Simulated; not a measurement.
# PbS3: a trial structure relaxed, part 2 of 3

Aim: relax PbS3 from this start, TiAl3 (D0_22) type (I4/mmm, No. 139), and see where it ends.

DFT PBE, scalar-relativistic, plane waves, PAW. Earlier steps stand in the parts before.

## (4) The relaxation

The input, input.yaml:

```yaml
crystal:
  lattice:
    - [-1.8900336629, 1.8900336629, 6.7081874068]
    - [1.8900336629, -1.8900336629, 6.7081874068]
    - [1.8900336629, 1.8900336629, -6.7081874068]
  atoms:
    - { symbol: Pb, position: [0.0, 0.0, 0.0] }
    - { symbol: S, position: [0.5, 0.5, 0.0] }
    - { symbol: S, position: [0.25, 0.75, 0.5] }
    - { symbol: S, position: [0.75, 0.25, 0.5] }
basis:
  ecutwfc: 420
kpoints:
  mp_grid: { grid: [18, 18, 18] }
hamiltonian:
  xc: pbe
scf:
  occupations: { method: gaussian, width: 0.1 }
output:
  forces: true
  stress: true
  eigenvalues: true
relax:
  adjacent_minimum: "off"
  f_tol: 0.01
  max_steps: 80
  cell: { stress_tol: 0.05 }
```

Command:

```console
$ dft run input.yaml --threads 1 --pin off --max-ram 2560MiB --backend cpu --events-out ev --progress --plain --runs-dir out
```

Log:

```text
Warning: RAYON_NUM_THREADS=1 ignored (pool sized by the plan → 1); use --threads N
basis.fft_grid_basis auto: the FFT boxes are laid along the combinations [[1, 0, 1], [0, 1, 1], [0, 0, 1]] of the cell's own vectors, 3.780, 3.780 and 7.221 Å long. The dense box has 27×27×50 points. Along the cell's own vectors, as sized, it would have 50×50×50, 3.43 times as many. Of the 16 symmetry operations that the crystal satisfies within crystal.symmetry.tolerance (time reversal apart; of a slab, those that keep its plane) the dense box along the cell's own vectors carries 16, and the one as laid loses 12 of those. basis.fft_grid_basis: typed keeps the cell's own vectors: state it where this run's energies or levels are differenced outside the engine with another run's, or held beside a run that keeps those vectors.
Engine: dft, x86_64-unknown-linux-gnu
Pseudopotentials: kind: paw
Pseudopotential: Pb, paw, valence charge 14, recommended cutoff 420 eV (normal), Pb.paw
Pseudopotential: S, paw, valence charge 6, recommended cutoff 420 eV (normal), S.paw
Functional definition: PBE
  parameter kappa = 0.804
  parameter beta = 0.06672455060314922
  exchange = pbe_x(kappa = kappa, mu = beta*pi^2/3)
  correlation = pbe_c(beta = beta)
Crystal: 4 atoms, lattice volume = 95.853 Å³
Basis set: ecut = 420 eV, 1835 PW (Γ), FFT grids on a1+a3, a2+a3, a3, exchange–correlation on 54×54×100 points (8 copies of the dense FFT grid, shifted against one another)
Bands: 20, of which v1, the nominal top of the filled ones, is band 16 counted from 1 (15 counted from 0)
Symmetry: 16 space group operations
Space group: I4/mmm (ITA 139), of the structure as read, at distance tolerance 4.6e-5 Å
k-points: 480 of 5832
Non-local potential: Pb, projectors of the file, l = 0: 2, l = 1: 2, l = 2: 2, l = 3: 2
Non-local potential: S, projectors of the file, l = 0: 2, l = 1: 2, l = 2: 2
PAW form: soft (Blöchl's): semilocal exchange-correlation on the pseudo side does not see the compensation charge
PAW one-centre angular grid: Pb, 590 points (default); XC on 64 Gauss nodes
PAW one-centre angular grid: S, 110 points (default); XC on 64 Gauss nodes
Initial density: superposition of atomic densities (neutral atoms: chi_scale 0, normalization atom), corrected by the library's trained network
Initial wavefunctions: pseudopotential atomic-orbital guess
Functional: x = pbe(κ = 0.804, μ = 0.2195149727645171), c = pbe(β = 0.06672455060314922)
SCF iter   1: F=—  HF=-14611.367652 eV  |F-HF|=—  |Δ(HF+E_count)|=         —  Δρ=7.29e-3  dr2=2.47e-1  ethr=1.77e-3  ⟨swp⟩=6.2  Hψ=51234  notcnv=0
preconditioner: auto → Kerker (q_TF=auto, 2.272 Å⁻¹)  [metal: Δε(μ)=0.005 eV  Ē_g=11.502 eV  σ=0.100 eV  W_gap=0.03  n_scr=20 (ndim 8)  ℏωp=21.5 eV  f_vac=0.000  D(μ)=2.49/eV (n_scr^D=12)]
SCF iter   2: F=—  HF=-14611.347462 eV  |F-HF|=—  |Δ(HF+E_count)|=   2.02e-2  Δρ=3.86e-3  dr2=8.59e-2  ethr=7.73e-4  ⟨swp⟩=1.0  Hψ=13453  notcnv=0
SCF iter   3: F=—  HF=-14611.337807 eV  |F-HF|=—  |Δ(HF+E_count)|=   9.66e-3  Δρ=7.46e-4  dr2=1.74e-3  ethr=2.68e-4  ⟨swp⟩=1.0  Hψ=9604  notcnv=0
SCF iter   4: F=—  HF=-14611.337565 eV  |F-HF|=—  |Δ(HF+E_count)|=   2.42e-4  Δρ=2.85e-4  dr2=9.38e-5  ethr=5.44e-6  ⟨swp⟩=2.1  Hψ=17312  notcnv=0
SCF iter   5: F=—  HF=-14611.337573 eV  |F-HF|=—  |Δ(HF+E_count)|=   8.51e-6  Δρ=1.21e-4  dr2=1.49e-5  ethr=2.93e-7  ⟨swp⟩=2.7  Hψ=16129  notcnv=0
SCF iter   6: F=—  HF=-14611.337581 eV  |F-HF|=—  |Δ(HF+E_count)|=   7.67e-6  Δρ=2.78e-5  dr2=7.09e-7  ethr=4.67e-8  ⟨swp⟩=2.8  Hψ=18629  notcnv=0
SCF iter   7: F=-14611.337582 eV  HF=-14611.337582 eV  |F-HF|=4.46e-10  |Δ(HF+E_count)|=   8.66e-7  Δρ=6.85e-6  dr2=3.74e-8  ethr=3.13e-10  ⟨swp⟩=7.2  Hψ=51733  notcnv=0
SCF 1 converged in 7 iterations: F = -14611.337582 eV  dr2 = 3.74e-8
relax step   1: F+E_penalty+E_count = -14611.33758198 eV  Δ(F+E_penalty+E_count) = +0.000e0 eV  max|allowed force component| = 8.674e-19 eV/Å  Δτ_max = 0.0000 Å  P = -0.685 GPa  Ω = 95.853 Å³  (7 SCF iters, dr2 threshold 1.00e-7 eV, accepted)
Crystal: 4 atoms, lattice volume = 94.538 Å³
Basis set: ecut = 420 eV, 1827 PW (Γ), FFT grids on a1+a3, a2+a3, a3, exchange–correlation on 54×54×100 points (8 copies of the dense FFT grid, shifted against one another)
Initial density: handed on by an earlier stage of this run
Initial wavefunctions: those handed on with the density
iter 1 solved again at ethr=1.01e-6 eV; its pass at ethr=3.10e-3 eV (dr2=3.23e-4 eV) is discarded
SCF iter   1: F=—  HF=-14611.340076 eV  |F-HF|=—  |Δ(HF+E_count)|=         —  Δρ=5.16e-4  dr2=3.29e-4  ethr=1.01e-6  ⟨swp⟩=2.8  Hψ=69696  notcnv=0
preconditioner: auto → Kerker (q_TF=auto, 2.278 Å⁻¹)  [metal: Δε(μ)=0.003 eV  Ē_g=11.636 eV  σ=0.100 eV  W_gap=0.02  n_scr=20 (ndim 8)  ℏωp=21.6 eV  f_vac=0.000  D(μ)=2.45/eV (n_scr^D=12)]
SCF iter   2: F=—  HF=-14611.340040 eV  |F-HF|=—  |Δ(HF+E_count)|=   3.56e-5  Δρ=3.14e-4  dr2=1.28e-4  ethr=1.01e-6  ⟨swp⟩=1.0  Hψ=9600  notcnv=0
SCF iter   3: F=—  HF=-14611.340021 eV  |F-HF|=—  |Δ(HF+E_count)|=   1.89e-5  Δρ=5.95e-5  dr2=4.66e-6  ethr=4.00e-7  ⟨swp⟩=2.0  Hψ=14318  notcnv=0
SCF iter   4: F=—  HF=-14611.340023 eV  |F-HF|=—  |Δ(HF+E_count)|=   2.08e-6  Δρ=1.71e-5  dr2=4.08e-7  ethr=1.46e-8  ⟨swp⟩=2.8  Hψ=17266  notcnv=0
iter 5 did not close the SCF: its close was put off for the readings that it lacked (scf_convergence_deferred on its scf_iter line)
SCF iter   5: F=-14611.340024 eV  HF=-14611.340024 eV  |F-HF|=1.87e-8  |Δ(HF+E_count)|=   2.54e-7  Δρ=4.38e-6  dr2=2.35e-8  ethr=1.27e-9  ⟨swp⟩=2.1  Hψ=14427  notcnv=0
SCF iter   6: F=-14611.340024 eV  HF=-14611.340024 eV  |F-HF|=1.30e-9  |Δ(HF+E_count)|=   2.16e-8  Δρ=1.30e-6  dr2=1.98e-9  ethr=7.34e-11  ⟨swp⟩=2.7  Hψ=35628  notcnv=0
SCF 2 converged in 6 iterations: F = -14611.340024 eV  dr2 = 1.98e-9
relax step   2: F+E_penalty+E_count = -14611.34002378 eV  Δ(F+E_penalty+E_count) = -2.442e-3 eV  max|allowed force component| = 1.084e-18 eV/Å  Δτ_max = 0.0000 Å  P = +0.277 GPa  Ω = 94.538 Å³  energy of the carried Pulay correction = +8.827e-5 eV  (6 SCF iters, dr2 threshold 4.00e-7 eV, accepted)
Crystal: 4 atoms, lattice volume = 94.837 Å³
iter 1 solved again at ethr=1.66e-7 eV; its pass at ethr=3.10e-3 eV (dr2=5.33e-5 eV) is discarded
SCF iter   1: F=—  HF=-14611.340498 eV  |F-HF|=—  |Δ(HF+E_count)|=         —  Δρ=1.76e-4  dr2=4.47e-5  ethr=1.66e-7  ⟨swp⟩=3.2  Hψ=65840  notcnv=0
preconditioner: auto → Kerker (q_TF=auto, 2.276 Å⁻¹)  [metal: Δε(μ)=0.005 eV  Ē_g=11.613 eV  σ=0.100 eV  W_gap=0.03  n_scr=20 (ndim 8)  ℏωp=21.6 eV  f_vac=0.000  D(μ)=2.48/eV (n_scr^D=12)]
SCF iter   2: F=—  HF=-14611.340501 eV  |F-HF|=—  |Δ(HF+E_count)|=   3.46e-6  Δρ=1.05e-4  dr2=1.68e-5  ethr=1.40e-7  ⟨swp⟩=1.0  Hψ=9600  notcnv=0
SCF iter   3: F=—  HF=-14611.340498 eV  |F-HF|=—  |Δ(HF+E_count)|=   3.58e-6  Δρ=2.07e-5  dr2=7.54e-7  ethr=5.25e-8  ⟨swp⟩=2.2  Hψ=14025  notcnv=0
iter 4 did not close the SCF: its close was put off for the readings that it lacked (scf_convergence_deferred on its scf_iter line)
SCF iter   4: F=-14611.340498 eV  HF=-14611.340498 eV  |F-HF|=3.44e-8  |Δ(HF+E_count)|=   1.19e-7  Δρ=7.44e-6  dr2=7.34e-8  ethr=2.36e-9  ⟨swp⟩=2.7  Hψ=14677  notcnv=0
iter 5 did not close the SCF: its close was put off for the readings that it lacked (scf_convergence_deferred on its scf_iter line)
SCF iter   5: F=-14611.340498 eV  HF=-14611.340498 eV  |F-HF|=2.88e-9  |Δ(HF+E_count)|=   4.43e-8  Δρ=1.74e-6  dr2=3.41e-9  ethr=2.29e-10  ⟨swp⟩=2.5  Hψ=16266  notcnv=0
SCF iter   6: F=-14611.340498 eV  HF=-14611.340498 eV  |F-HF|=1.31e-10  |Δ(HF+E_count)|=   3.39e-9  Δρ=4.77e-7  dr2=2.49e-10  ethr=1.06e-11  ⟨swp⟩=1.7  Hψ=30980  notcnv=0
SCF 3 converged in 6 iterations: F = -14611.340498 eV  dr2 = 2.49e-10
relax step   3: F+E_penalty+E_count = -14611.34049798 eV  Δ(F+E_penalty+E_count) = -4.742e-4 eV  max|allowed force component| = 6.505e-19 eV/Å  Δτ_max = 0.0000 Å  P = -0.009 GPa  Ω = 94.837 Å³  energy of the carried Pulay correction = +6.850e-5 eV  (6 SCF iters, dr2 threshold 4.00e-7 eV, accepted)
Initial wavefunctions: pseudopotential atomic-orbital guess (no wavefunctions were taken with the density)
iter 1 solved again at ethr=2.36e-7 eV; its pass at ethr=3.10e-3 eV (dr2=7.56e-5 eV) is discarded
SCF iter   1: F=—  HF=-14611.340419 eV  |F-HF|=—  |Δ(HF+E_count)|=         —  Δρ=1.02e-5  dr2=2.10e-8  ethr=2.36e-7  ⟨swp⟩=3.3  Hψ=80085  notcnv=0
eigensolver tolerance schedule: the retry pair's looser diagonalisation over-reported the residual by 3599.74 of it (diagonalisation noise at 0.38 of the residual, at the tolerance the schedule requests for it); recorded, not acted on — ethr = c·dr2/N_el stays at c = 1.0e-1
preconditioner: auto → Kerker (q_TF=auto, 2.276 Å⁻¹)  [metal: Δε(μ)=0.005 eV  Ē_g=11.612 eV  σ=0.100 eV  W_gap=0.03  n_scr=20 (ndim 8)  ℏωp=21.6 eV  f_vac=0.000  D(μ)=2.48/eV (n_scr^D=12)]
SCF iter   2: F=—  HF=-14611.340430 eV  |F-HF|=—  |Δ(HF+E_count)|=   1.10e-5  Δρ=5.07e-6  dr2=4.42e-9  ethr=6.56e-11  ⟨swp⟩=3.0  Hψ=20678  notcnv=0
SCF iter   3: F=—  HF=-14611.340430 eV  |F-HF|=—  |Δ(HF+E_count)|=   4.41e-9  Δρ=1.09e-6  dr2=3.47e-10  ethr=1.38e-11  ⟨swp⟩=2.0  Hψ=15704  notcnv=0
iter 4 did not close the SCF: its close was put off for the readings that it lacked (scf_convergence_deferred on its scf_iter line)
SCF iter   4: F=-14611.340430 eV  HF=-14611.340430 eV  |F-HF|=3.64e-12  |Δ(HF+E_count)|=  2.16e-10  Δρ=1.90e-7  dr2=2.78e-11  ethr=1.08e-12  ⟨swp⟩=2.2  Hψ=13162  notcnv=0
iter 5 did not close the SCF: its close was put off for the readings that it lacked (scf_convergence_deferred on its scf_iter line)
SCF iter   5: F=-14611.340430 eV  HF=-14611.340430 eV  |F-HF|=0.00e0  |Δ(HF+E_count)|=  7.28e-12  Δρ=4.25e-8  dr2=3.15e-12  ethr=1.00e-12  ⟨swp⟩=1.0  Hψ=9600  notcnv=0
iter 6 did not close the SCF: its close was put off for the readings that it lacked (scf_convergence_deferred on its scf_iter line)
SCF iter   6: F=-14611.340430 eV  HF=-14611.340430 eV  |F-HF|=3.64e-12  |Δ(HF+E_count)|=  1.82e-12  Δρ=1.20e-8  dr2=2.16e-13  ethr=1.00e-12  ⟨swp⟩=1.0  Hψ=9600  notcnv=0
iter 7 did not close the SCF: its close was put off for the readings that it lacked (scf_convergence_deferred on its scf_iter line)
SCF iter   7: F=-14611.340430 eV  HF=-14611.340430 eV  |F-HF|=5.46e-12  |Δ(HF+E_count)|=    0.00e0  Δρ=4.07e-9  dr2=9.06e-15  ethr=1.00e-12  ⟨swp⟩=1.0  Hψ=9600  notcnv=0
SCF iter   8: F=-14611.340430 eV  HF=-14611.340430 eV  |F-HF|=3.64e-12  |Δ(HF+E_count)|=  9.09e-12  Δρ=7.43e-10  dr2=1.06e-15  ethr=1.00e-12  ⟨swp⟩=2.5  Hψ=28423  notcnv=0
SCF 4 converged in 8 iterations: F = -14611.340430 eV  dr2 = 1.06e-15
relax step   4: F+E_penalty+E_count = -14611.34042984 eV  Δ(F+E_penalty+E_count) = +6.813e-5 eV  max|allowed force component| = 1.301e-18 eV/Å  Δτ_max = 0.0000 Å  P = -0.009 GPa  Ω = 94.837 Å³  stress off target by 1.07e-2 GPa  SCF on the basis re-selected at this cell (its energy is not comparable with the rows above)  (8 SCF iters)
basis re-selected at this cell: Δ(F+E_penalty+E_count) = +6.813e-5 eV, ΔP = -0.000 GPa vs the last step (what re-selecting the basis moved, of the pressure what is left beyond the Pulay correction that the steps carried, after the strain that the cell walked since its last selection, with what the two solves' SCF thresholds leave and, on support functions, any second-order correction that the steps lacked; it is no measure of the basis error at this ecutwfc). This SCF's stress stands 1.07e-2 GPa from its target on what of the cell is left free (relax.cell.stress_tol is 5.00e-2 GPa) and its largest allowed force component is 1.30e-18 eV/Å (relax.f_tol is 1.00e-2 eV/Å): within both
SCF converged after 8 iterations
Free energy (F): -14611.340430 eV
Harris-Foulkes:  -14611.340430 eV  (|F-HF|=3.64e-12)
Internal energy: -14611.328035 eV  (E = F + TS)
E sigma→0 (E₀):  -14611.334233 eV
Entropy (-TS):   -0.012394 eV (-3.099 meV/atom)
Fermi energy:    6.616100 eV
--- Per-component energies (eV) ---
  E_band       = -80.785865
  E_kinetic    = 600.474208
  E_local      = -1633.950462  (includes V_loc(G=0)·N_el)
  E_nonlocal   = 437.765492
  E_hartree    = 626.821797
  E_xc         = -508.289243
  E_vxc        = -389.668401  (∫ρ·V_xc dr)
  E_paw        = -12206.025787  (= ΣΔE_a)
  E_vpaw       = -349.050348  (= ΣTr[D̂ρ^β])
  E_aug_tail   = 0.000053  (compensation charges beyond the density's cutoff)
  E_ewald      = -1928.124093
  E_smearing   = -0.012394  (= −TS)
  E_closure    = 0.000000  (closes the sum)
  Σ components = -14611.340430   (vs F -14611.340430, Δ=0.00e0)
--- Forces (eV/Å), atoms counted from 1 ---
  atom   1  Pb     0.00000000     0.00000000     0.00000000
  atom   2  S     -0.00000000     0.00000000    -0.00000000
  atom   3  S      0.00000000     0.00000000     0.00000000
  atom   4  S      0.00000000     0.00000000     0.00000000
  max |Σ_I F_I| component: 1.73e-18 eV/Å
--- Stress (GPa, compression-positive) ---
       -0.010713       0.000000       0.000000
        0.000000      -0.010713       0.000000
        0.000000      -0.000000      -0.006714
  P = ⅓ Tr σ = -0.0094 GPa (-0.094 kbar)
--- Band table (eV; the first three rows and the last of 480) ---
  k-point 0: bands = ["-10.5388", "-10.3186", "-10.2345", "-10.2329", "-10.2329", "-7.6897", "-6.8508", "-2.6474", "1.4042", "1.8770", "3.0024", "3.0024", "3.4546", "3.4546", "5.3735", "7.0896", "9.3049", "9.3049", "10.1393", "12.2922"]
  k-point 1: bands = ["-10.5272", "-10.3124", "-10.2411", "-10.2345", "-10.2341", "-7.6404", "-6.8125", "-2.7744", "0.9774", "1.9356", "2.9152", "3.2259", "3.3644", "4.0186", "5.4042", "7.0308", "8.8677", "9.3359", "10.1203", "12.2994"]
  k-point 2: bands = ["-10.4962", "-10.2944", "-10.2618", "-10.2389", "-10.2377", "-7.4925", "-6.6944", "-3.1001", "0.2550", "2.1097", "2.6803", "3.1139", "3.8394", "5.1249", "5.4882", "6.8664", "7.8224", "9.4269", "9.9986", "12.0346"]
  k-point 479: bands = ["-10.5385", "-10.3187", "-10.2345", "-10.2329", "-10.2329", "-7.5320", "-7.0606", "-2.6471", "1.2500", "2.9034", "2.9034", "3.5139", "3.5224", "3.5743", "3.5743", "7.1231", "9.3093", "9.3093", "9.8927", "11.6791"]
--- Relaxed structure (3 steps of the walk, 3 accepted, 1 SCFs on fresh bases) ---
  F+E_penalty+E_count = -14611.34042984 eV   max|allowed force component| = 1.301e-18 eV/Å   (the final SCF, on the basis selected at the relaxed cell)
  cell:  # Å, volume = 94.8372 Å³
    - [-1.8813677269910407, 1.8813677269910407, 6.698401953314351]
    - [1.8813677269910407, -1.8813677269910407, 6.698401953314351]
    - [1.8813677269910407, 1.8813677269910407, -6.698401953314351]
  atoms:
    - { symbol: Pb, position: [6.854001892823977e-35, -1.009271746986727e-34, -1.1851757346427054e-34] }
    - { symbol: S, position: [0.49999999999999994, 0.49999999999999994, -1.7001393975658517e-34] }
    - { symbol: S, position: [0.25, 0.75, 0.5] }
    - { symbol: S, position: [0.75, 0.25, 0.5] }
```

Wall time 2.9 min (1 thread of Intel Xeon Platinum 8488C (Sapphire Rapids), shared host); peak memory 0.98 GiB.

Relaxation path:

| step | E - E(step 1) (eV/cell) | largest force component (eV/Å) | pressure (GPa) | volume (Å³) |
| --- | --- | --- | --- | --- |
| 1 | 0.0000 | 0.0000 | -0.68 | 95.85 |
| 2 | -0.0024 | 0.0000 | 0.28 | 94.54 |
| 3 | -0.0029 | 0.0000 | -0.01 | 94.84 |
| 4 | -0.0028 | 0.0000 | -0.01 | 94.84 |

Step 1 is the start. Step 4 repeats the geometry before it on a plane-wave basis chosen anew for that cell, so its energy need not be comparable with the rows above.

Lengths and angles in the start's conventional setting:

|  | before | after | change |
| --- | --- | --- | --- |
| a (Å) | 3.780 | 3.763 | -0.5 % |
| b (Å) | 3.780 | 3.763 | -0.5 % |
| c (Å) | 13.416 | 13.397 | -0.1 % |
| volume (Å³/atom) | 23.96 | 23.71 | -1.1 % |
| shortest distance (Å) | 2.673 | 2.661 | -0.5 % |
| space group (0.01 Å) | I4/mmm | I4/mmm | same |

Forces and stress were held to the start's 16 operations: a distortion of lower symmetry was not tested.

## (5) Reference for the rattle test

The input, input.yaml:

```yaml
crystal:
  lattice:
    - [-3.762735454, 3.762735454, 0.0]
    - [3.762735454, 3.762735454, 0.0]
    - [1.881367727, -1.881367727, -6.6984019533]
  atoms:
    - { symbol: Pb, position: [0.5, 0.5, 0.0] }
    - { symbol: Pb, position: [1.0, 0.0, 1.0] }
    - { symbol: S, position: [0.0, 0.5, 0.0] }
    - { symbol: S, position: [0.5, 1.0, 0.0] }
    - { symbol: S, position: [0.5, 0.25, 0.5] }
    - { symbol: S, position: [0.0, 0.75, 0.5] }
    - { symbol: S, position: [1.0, 0.25, 0.5] }
    - { symbol: S, position: [0.5, 0.75, 0.5] }
basis:
  ecutwfc: 420
kpoints:
  mp_grid: { grid: [6, 4, 6] }
hamiltonian:
  xc: pbe
scf:
  occupations: { method: gaussian, width: 0.1 }
output:
  forces: true
  stress: true
  eigenvalues: true
```

Command:

```console
$ dft run input.yaml --threads 1 --pin off --max-ram 2560MiB --backend cpu --events-out ev --progress --plain --runs-dir out
```

Log, shortened:

```text
Warning: RAYON_NUM_THREADS=1 ignored (pool sized by the plan → 1); use --threads N
[...]
[... 4 set-up lines as earlier in the session ...]
[...]
Crystal: 8 atoms, lattice volume = 189.674 Å³
[...]
  atom   5  S      0.00000000    -0.00000000     0.00000000
  atom   6  S      0.00000000    -0.00000000    -0.00000000
  atom   7  S      0.00000000    -0.00000000     0.00000000
  atom   8  S      0.00000000    -0.00000000     0.00000000
[...]
--- Stress (GPa, compression-positive) ---
        0.769767       0.685800       0.000000
        0.685800       0.769767       0.000000
        0.000000       0.000000       0.186395
  P = ⅓ Tr σ = 0.5753 GPa (5.753 kbar)
--- Band table (eV; the first three rows and the last of 39) ---
[...]
```

Run time: 16 s. Hardware: 1 thread of Intel Xeon Platinum 8488C (Sapphire Rapids), shared host; peak memory 0.56 GiB.

The cell is 2 times the relaxed one, so that distortions of longer period can show.

[end of part 2 of 3]
